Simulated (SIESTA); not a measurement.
The system is Cd3Os.

```
Cd Os
1.0
     4.69370    0.00000    0.00000
    -2.34685    4.06486    0.00000
     0.00000    0.00000    5.17526
Cd Os
3 1
Cartesian
  -1.1905 3.3972 0.0000
  0.0000 1.3352 0.0000
  1.1905 3.3972 0.0000
  0.0000 2.7099 2.5876
```

The cell was built by a generator and needn't be a form met in nature.

| Item | Value |
| --- | --- |
| Program | SIESTA 5.4.2 |
| Task | relaxation of cell and atoms |
| Functional | PBE |
| Potentials or basis | PseudoDojo 0.4 standard (PBE files) |
| Basis | DZP (energy shift 0.002 Ry) |
| Grid cutoff | 800 Ry |
| Energy shift | 0.002 Ry |
| k mesh | 5 × 5 × 4 |
| Occupations | fermi-dirac, width 0.05 eV |
| Spin | no spin polarisation |

At the start: pressure 31.5 GPa; volume 24.68 Å³/atom.

Question: Where does the relaxation end?

Answer: Over 24 steps the energy falls by 2213.0 meV/atom and the volume is 30.24 Å³/atom (+22.5 %); space group P-6m2 (No. 187, to 0.05 Å).

The path:
| step | energy change (eV) | largest force (eV/Å) | pressure (GPa) | volume (Å³) |
| --- | --- | --- | --- | --- |
| 1 | 0.0000 | 2.1415 | 31.47 | 98.74 |
| 2 | -1.6775 | 1.3373 | 21.58 | 104.00 |
| 3 | -3.6521 | 0.3900 | 9.37 | 113.56 |
| 4 | -4.7711 | 0.2249 | 2.01 | 123.27 |
| 5 | -5.3740 | 0.2135 | -2.08 | 132.82 |
| 6 | -5.7517 | 0.2149 | -3.94 | 141.30 |
| 7 | -6.0715 | 0.1047 | -4.85 | 149.47 |
| 8 | -6.3111 | 0.0182 | -5.18 | 156.29 |
| 9 | -6.5398 | 0.0132 | -5.45 | 160.73 |
| 10 | -6.7603 | 0.1131 | -5.69 | 163.97 |
| 11 | -6.9645 | 0.0955 | -5.75 | 165.37 |
| 12 | -7.1814 | 0.0597 | -5.67 | 165.33 |
| 13 | -7.3939 | 0.0248 | -5.45 | 163.74 |
| 14 | -7.6349 | 0.0381 | -5.25 | 161.47 |
| 15 | -7.9337 | 0.0404 | -4.78 | 158.66 |
| 16 | -8.1183 | 0.0453 | -3.73 | 156.39 |
| 17 | -8.2021 | 0.2128 | -2.61 | 151.92 |
| 18 | -8.3909 | 0.7909 | 0.10 | 139.08 |
| 19 | -8.5290 | 1.3026 | 2.71 | 126.89 |
| 20 | -8.6345 | 1.2205 | 2.99 | 122.19 |
| 21 | -8.7407 | 0.4999 | 3.10 | 114.26 |
| 22 | -8.8239 | 0.2820 | -0.98 | 124.82 |
| 23 | -8.8485 | 0.1582 | -0.15 | 122.12 |
| 24 | -8.8520 | 0.0241 | 0.10 | 120.96 |

Final structure:
```
CELL_PARAMETERS angstrom
7.03007 -0.00033 0.00000
-3.51532 6.08805 0.00000
0.00000 0.00000 2.82630
ATOMIC_POSITIONS crystal
Cd 0.13920 0.86079 0.00000
Cd 0.13920 0.27840 0.00000
Cd 0.72160 0.86081 0.00000
Os 0.33333 0.66667 0.50000
```

Caveat: semicore shells carry a single zeta, which can move pressures by several GPa and volumes by a few percent; the volume moved by over 15 %; the basis of atomic orbitals isn't converged, which shifts pressures, moduli and gaps.

Timing: the PBE cell relaxation behind this (4 atoms in its input) took 17 min of wall time on one thread of Intel Xeon Platinum 8581C (Emerald Rapids). The host was shared with other jobs, which can slow a run.
